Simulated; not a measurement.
# ZrH: from a guess to a relaxed structure, part 2 of 2

Where does this trial cell of ZrH go when cell and atoms are let free?

DFT PBE, scalar-relativistic, plane waves, PAW. The steps go on from the part before.

**6. Results**

This closing draws on all 2 parts. Changes of volume or cell count from the first structure of part 1.

| quantity | value |
| --- | --- |
| symmetry at the end (tolerance 0.05 Å) | space group Pm-3m (No. 221) |
| conventional cell | a = 2.919 Å, b = 2.919 Å, c = 2.919 Å, α = 90.00°, β = 90.00°, γ = 90.00° |
| volume | 12.44 Å³/atom |
| energy over the elements (uncorrected; H, N, O, F and Cl as molecules) | +0.24 eV/atom |
| gap on the mesh | none (metal) |

**Reading.** The space group Pm-3m (No. 221) is kept, and the volume per atom shrinks by 2.3 % from the first guess. The formation energy is positive, so the separate elements lie lower. No finished test with a distortion of lower symmetry is shown, so the end may be a saddle point. Other magnetic orders were not searched.

Timing: 4 of the runs behind this (inputs of 2 atoms) needed 0.46 to 14 s of wall time each, on one thread of Arm Neoverse V2. Among them: PBE single point (2 runs), 0.46 to 1.4 s each; PBE cell relaxation, 14 s. This isn't a like-for-like benchmark. The hosts were shared, so the times are rough. The program was a development build.
